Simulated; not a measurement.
# LiPaO2 (NaFeO2 type): how the settings move a single-point run

Question: which choices in the input matter for LiPaO2 (NaFeO2 type)?

Method: reference: DFT PBE+U, scalar-relativistic, plane waves, PAW.

## Step 1: The system as given

It takes space group R-3m (No. 166, trigonal). The conventional cell has a = 3.669 Å, b = 3.669 Å, c = 25.724 Å, α = 90.00°, β = 90.00°, γ = 120.00°. Li (site symmetry -3m) is surrounded by 6 Li at 3.67 Å and 6 O at 3.97 Å. Pa (site symmetry -3m) has 6 O at 2.31 Å as nearest neighbours. O (site symmetry 3m) has 3 Pa at 2.31 Å as nearest neighbours.

Coordinates:

```cif
data_structure
_symmetry_space_group_name_H-M 'R-3m:H'
_symmetry_Int_Tables_number 166
_cell_length_a 3.6686
_cell_length_b 3.6686
_cell_length_c 25.7237
_cell_angle_alpha 90.000
_cell_angle_beta 90.000
_cell_angle_gamma 120.000
_cell_volume 299.82
loop_
_atom_site_label
_atom_site_type_symbol
_atom_site_symmetry_multiplicity
_atom_site_Wyckoff_symbol
_atom_site_fract_x
_atom_site_fract_y
_atom_site_fract_z
_atom_site_occupancy
Li1 Li 3 b 0.66667 0.33333 0.83333 1
Pa1 Pa 3 a 0.00000 0.00000 0.00000 1
O1 O 6 c 0.33333 0.66667 0.96372 1
```

## Step 2: The reference run

Input file input.yaml:

```yaml
crystal:
  lattice:
    - [1.834284551, 1.0590246793, 8.5745670173]
    - [-1.834284551, 1.0590246793, 8.5745670173]
    - [0.0, -2.1180493586, 8.5745670173]
  atoms:
    - { symbol: Li, position: [0.5, 0.5, 0.5] }
    - { symbol: Pa, position: [0.0, 0.0, 0.0], spin: 0.87 }
    - { symbol: O, position: [0.2970491736, 0.2970491736, 0.2970491736] }
    - { symbol: O, position: [0.7029508264, 0.7029508264, 0.7029508264] }
basis:
  ecutwfc: 420
  ecutrho_ratio: 4
kpoints:
  mp_grid: { grid: [10, 10, 10] }
  band_path:
    path:
      - [[0.0, 0.0, 0.0], [0.5, 0.5, 0.5], [0.82316391, 0.17683609, 0.5]]
      - [[0.5, -0.17683609, 0.17683609], [0.5, 0.0, 0.0], [0.0, 0.0, 0.0], [0.33841805, -0.33841805, 0.0]]
      - [[0.66158195, 0.0, 0.33841805], [0.5, 0.0, 0.5], [0.0, 0.0, 0.0]]
    npoints: 14
hamiltonian:
  xc: pbe
  hubbard: { sites: [{ species: Pa, l: f, u_eff: 3.0 }] }
scf:
  occupations: { method: gaussian, width: 0.05 }
  lower_state_search: "off"
  n_extra_bands: 22
output:
  forces: true
  stress: true
  eigenvalues: true
  populations: true
  hubbard: { sites: [{ species: Pa, l: f }] }
  dos: { projected: true, de: 0.02, nscf_kmesh: { grid: [15, 15, 15] } }
  bader: true
  write_density: true
  write_potential: true
  elf: true
  volumetric_format: npy
magnetization:
  spin_polarized: true
checkpoint:
  read: start.run
  write: ck
  compress: false
  write_wavefunctions: false
  write_every: 100000
```

Command:

```sh
$ dft run input.yaml --threads 2 --pin off --max-ram 3072MiB --backend cpu --events-out ev --progress --plain --runs-dir out
```

From the output:

```text
[...]
Basis set: ecut = 420 eV, 1931 PW (Γ), FFT grids on a1−a3, a2−a3, a3, exchange–correlation on 50×50×120 points (8 copies of the dense FFT grid, shifted against one another)
[...]
Magnetic group: BNS 166.97 (UNI 1327), of the structure as read, at distance tolerance 4.6e-5 Å
k-points: 116 of 1000
[...]
SCF iter   1: F=—  HF=-14990.106110 eV  |F-HF|=—  |Δ(HF+E_count)|=         —  Δρ=3.46e-7 (↑3.46e-7 ↓1.84e-7)  dr2=8.01e-10  dr2_m=1.12e-11  M=0.900 μB ∫|m|=1.201 μB  β_m=0.30  ethr=1.61e-8  ⟨swp⟩=3.5  Hψ=65076  notcnv=0
preconditioner: auto → Kerker (q_TF=auto, 2.207 Å⁻¹)  [metal: Δε(μ)=0.006 eV  Ē_g=10.139 eV  σ=0.050 eV  W_gap=0.07  n_scr=24 (ndim 8)  ℏωp=13.9 eV  f_vac=0.054  D(μ)=1.02/eV (n_scr^D=2)]
[...]
SCF iter   2: F=-14990.106110 eV  HF=-14990.106110 eV  |F-HF|=7.00e-10  |Δ(HF+E_count)|=   1.31e-7  Δρ=1.67e-7 (↑1.67e-7 ↓1.35e-7)  dr2=3.30e-10  dr2_m=1.74e-12  M=0.900 μB ∫|m|=1.201 μB  ethr=2.86e-12  ⟨swp⟩=10.0  Hψ=39508  notcnv=0
[...]
SCF converged after 2 iterations
Magnetization: 0.9004 μB (14.4502 up, 13.5498 down)
[...]
Free energy (F): -14990.106110 eV
[...]
E sigma→0 (E₀):  -14990.105472 eV
[...]
Fermi energy:    5.869176 eV
[...]
  P = ⅓ Tr σ = 0.0013 GPa (0.013 kbar)
[...]
```

It took 81 s on 2 threads of Arm Neoverse V1, shared host; peak memory 1.8 GiB.

## Step 3: Changing settings: starting moments, xc pbesol, chi_scale 0.3, lower_state_search left to its default

Input file input.yaml:

```yaml
crystal:
  lattice:
    - [1.834284551008, 1.059024679295, 8.5745670173]
    - [-1.834284551008, 1.059024679295, 8.5745670173]
    - [0.0, -2.11804935859, 8.5745670173]
  atoms:
    - { symbol: Li, position: [0.5, 0.5, 0.5], spin: 0.2 }
    - { symbol: Pa, position: [0.0, 0.0, 0.0], spin: 0.2 }
    - { symbol: O, position: [0.2970491736, 0.2970491736, 0.2970491736], spin: 0.2 }
    - { symbol: O, position: [0.7029508264, 0.7029508264, 0.7029508264], spin: 0.2 }
basis:
  ecutwfc: 420
  ecutrho_ratio: 4
kpoints:
  mp_grid: { grid: [10, 10, 10] }
hamiltonian:
  xc: pbesol
  hubbard: { sites: [{ species: Pa, l: f, u_eff: 3.0 }] }
scf:
  occupations: { method: gaussian, width: 0.05 }
  initial_density: { chi_scale: 0.3 }
output:
  forces: true
  stress: true
magnetization:
  spin_polarized: true
```

Command:

```sh
$ dft run input.yaml --threads 2 --pin off --max-ram 3072MiB --backend cpu --events-out ev --progress --plain --runs-dir out
```

What it wrote (excerpt; [...] marks lines left out):

```text
Warning: RAYON_NUM_THREADS=2 ignored (pool sized by the plan → 2); use --threads N
[...]
Li: projections on atomic orbitals take those of the free atom 1s2 2s1, of charge +0.00 (hamiltonian.pseudopotentials.projection_atoms); the dataset's partial waves leave at most 8.9e-11 of an orbital's norm unspanned inside its sphere
Pa: projections on atomic orbitals take those of the free atom [Xe 4f14 5d10] 5f2 6s2 6p6 6d1 7s2, of charge +0.00 (hamiltonian.pseudopotentials.projection_atoms); the dataset's partial waves leave at most 6.5e-5 of an orbital's norm unspanned inside its sphere
O: projections on atomic orbitals take those of the free atom [He] 2s2 2p4, of charge +0.00 (hamiltonian.pseudopotentials.projection_atoms); the dataset's partial waves leave at most 1.9e-8 of an orbital's norm unspanned inside its sphere
band count auto-derived: 24, from the close of a first SCF at 19 (N_el = 28.0; filled up to band 14; 19 by the electrons, moments and atoms)
[...]
Pseudopotentials: kind: paw
Pseudopotential: Li, paw, valence charge 3, recommended cutoff 420 eV (normal), Li.paw
Pseudopotential: Pa, paw, valence charge 13, recommended cutoff 420 eV (normal), Pa.paw
Pseudopotential: O, paw, valence charge 6, recommended cutoff 420 eV (normal), O.paw
Functional definition: PBEsol
[...]
Crystal: 4 atoms, lattice volume = 99.939 Å³
[...]
Starting moments: Σ|m| = 0.8 μB on 4 of 4 sites; this step starts from the density that it was given
[...]
spin=Collinear: Kerker preconditioning applied to the charge; magnetization (m = ρ↑ − ρ↓) channel mixes plain (no charge-response kernel on spin).
SCF iter   2: F=-14793.941551 eV  HF=-14793.941551 eV  |F-HF|=1.11e-9  |Δ(HF+E_count)|=   3.60e-8  Δρ=8.74e-7 (↑8.74e-7 ↓5.16e-7)  dr2=1.77e-9  dr2_m=2.52e-10  M=0.901 μB ∫|m|=1.192 μB  ethr=1.63e-11  ⟨swp⟩=6.6  Hψ=20769  notcnv=0
[...]
SCF converged after 21 iterations (19 of them on 19 bands)
Magnetization: 0.9007 μB (14.4504 up, 13.5496 down)
Absolute magnetization: 1.1750 μB (∫|ρ↑−ρ↓|, with the PAW one-centre terms)
Spin contamination: 0.0982 ħ² per cell (⟨S²⟩ above its minimum at these occupations)
Per-site moments (μB) at R_I (Å): [(-0.04739184004701588, 1.5132847545817132), (0.7870813020089661, 0.954765922652187), (-0.023142192810768226, 0.954765922652187), (-0.023142192810768146, 0.954765922652187)]
Free energy (F): -14793.941551 eV
[...]
E sigma→0 (E₀):  -14793.940915 eV
Entropy (-TS):   -0.001272 eV (-0.318 meV/atom)
Fermi energy:    5.814732 eV
[...]
--- Forces (eV/Å), atoms counted from 1 ---
  atom   1  Li     0.00000000    -0.00000000    -0.00000000
  atom   2  Pa     0.00000000     0.00000000     0.00000000
  atom   3  O      0.00000000     0.00000000     0.29191978
  atom   4  O     -0.00000000    -0.00000000    -0.29191978
[...]
--- Stress (GPa, compression-positive) ---
       -2.802269      -0.000000      -0.000000
       -0.000000      -2.802269      -0.000000
       -0.000000      -0.000000      -1.244821
  P = ⅓ Tr σ = -2.2831 GPa (-22.831 kbar)
--- Band table (eV; the first three rows and the last of 232) ---
[...]
Occupation matrices written to <dir>
```

Wall time 51 s (2 threads of Arm Neoverse V1, shared host); peak memory 0.83 GiB.

After a change of functional the difference of the totals has no physical meaning; the pressure goes from 0.0 to -2.3 GPa and the largest force goes from 0.00 to 0.29 eV/Å. The spin start and search for lower states changed too.

## Step 4: Again, with eigensolver.kind davidson, lower_state_search left to its default

Input file input.yaml:

```yaml
crystal:
  lattice:
    - [1.834284551008, 1.059024679295, 8.5745670173]
    - [-1.834284551008, 1.059024679295, 8.5745670173]
    - [0.0, -2.11804935859, 8.5745670173]
  atoms:
    - { symbol: Li, position: [0.5, 0.5, 0.5] }
    - { symbol: Pa, position: [0.0, 0.0, 0.0], spin: 2.0 }
    - { symbol: O, position: [0.2970491736, 0.2970491736, 0.2970491736] }
    - { symbol: O, position: [0.7029508264, 0.7029508264, 0.7029508264] }
basis:
  ecutwfc: 420
  ecutrho_ratio: 4
kpoints:
  mp_grid: { grid: [10, 10, 10] }
hamiltonian:
  xc: pbe
  hubbard: { sites: [{ species: Pa, l: f, u_eff: 3.0 }] }
scf:
  occupations: { method: gaussian, width: 0.05 }
  eigensolver: { kind: davidson }
output:
  forces: true
  stress: true
  write_density: true
  write_potential: true
  elf: true
  volumetric_format: npy
magnetization:
  spin_polarized: true
```

Command:

```sh
$ dft run input.yaml --threads 2 --pin off --max-ram 3072MiB --backend cpu --events-out ev --progress --plain --runs-dir out
```

What it wrote (excerpt; [...] marks lines left out):

```text
Warning: RAYON_NUM_THREADS=2 ignored (pool sized by the plan → 2); use --threads N
[...]
Li: projections on atomic orbitals take those of the free atom 1s2 2s1, of charge +0.00 (hamiltonian.pseudopotentials.projection_atoms); the dataset's partial waves leave at most 8.9e-11 of an orbital's norm unspanned inside its sphere
Pa: projections on atomic orbitals take those of the free atom [Xe 4f14 5d10] 5f2 6s2 6p6 6d1 7s2, of charge +0.00 (hamiltonian.pseudopotentials.projection_atoms); the dataset's partial waves leave at most 6.5e-5 of an orbital's norm unspanned inside its sphere
O: projections on atomic orbitals take those of the free atom [He] 2s2 2p4, of charge +0.00 (hamiltonian.pseudopotentials.projection_atoms); the dataset's partial waves leave at most 1.9e-8 of an orbital's norm unspanned inside its sphere
[...]
Spin contamination: 0.0995 ħ² per cell (⟨S²⟩ above its minimum at these occupations)
Per-site moments (μB) at R_I (Å): [(-0.04805992058291445, 1.5132847545817132), (0.7931724446360807, 0.954765922652187), (-0.023389335631865037, 0.954765922652187), (-0.023389335631865054, 0.954765922652187)]
Free energy (F): -14990.106110 eV
[...]
E sigma→0 (E₀):  -14990.105472 eV
Entropy (-TS):   -0.001277 eV (-0.319 meV/atom)
Fermi energy:    5.869298 eV
[...]
--- Forces (eV/Å), atoms counted from 1 ---
  atom   1  Li     0.00000000     0.00000000    -0.00000000
  atom   2  Pa    -0.00000000    -0.00000000     0.00000000
  atom   3  O      0.00000000     0.00000000    -0.00261376
  atom   4  O      0.00000000    -0.00000000     0.00261376
[...]
--- Stress (GPa, compression-positive) ---
       -0.042111      -0.000000       0.000000
       -0.000000      -0.042111      -0.000000
        0.000000      -0.000000       0.088698
  P = ⅓ Tr σ = 0.0015 GPa (0.015 kbar)
--- Band table (eV; the first three rows and the last of 232) ---
[...]
Occupation matrices written to <dir>
```

Run time: 49 s. Hardware: 2 threads of Arm Neoverse V1, shared host; peak memory 0.78 GiB.

The changed input (solver and search for lower states) leaves the energy the same to the digits printed.

## Step 5: All runs together

| run | ending | energy change | pressure (GPa) | gap (eV) | abs. moment (μB) | force (eV/Å) | cycles | time |
| --- | --- | --- | --- | --- | --- | --- | --- | --- |
| reference | converged | 0 | 0.0 | 0.00 | 1.18 | 0.00 | - | 81 s (other work) |
| 1: starting moments, xc pbesol, chi_scale 0.3, lower_state_search left to its default | converged | not comparable | -2.3 | 0.00 | 1.17 | 0.29 | 21 | 51 s |
| 2: eigensolver.kind davidson, lower_state_search left to its default | converged | 0.0 meV/atom | 0.0 | 0.00 | 1.18 | 0.00 | 19 | 49 s |

Times don't compare one to one where runs were asked for different outputs or read a saved state (see the inputs); cycles count all SCF loops of a run, searches for a lower state included, where those made up much of it.

Residual by cycle in the longest SCF loop of each run; runs are numbered as in the table. The quantity is the density residual dr2, in eV.

| cycle | reference | run 1 | run 2 |
| --- | --- | --- | --- |
| 1 | 8.0e-10 | 509 | 1.83 |
| 3 | - | 26.5 | 1.24 |
| 4 | - | 437 | 0.231 |
| 6 | - | 17.4 | 0.0598 |
| 8 | - | 3.7 | 0.00609 |
| 9 | - | 0.291 | 0.00542 |
| 11 | - | 0.0296 | 0.00109 |
| 12 | - | 0.0022 | 1.7e-4 |
| 14 | - | 2.4e-4 | 1.9e-5 |
| 16 | - | 3.4e-5 | 3.3e-7 |
| 17 | - | 1.9e-6 | 3.9e-8 |
| 19 | - | 2.8e-9 | - |

Among the runs that keep the physical model, none moves the energy noticeably. The pressure spans -2.3 to 0.0 GPa over the reference and the variants of the same charge on sound settings.
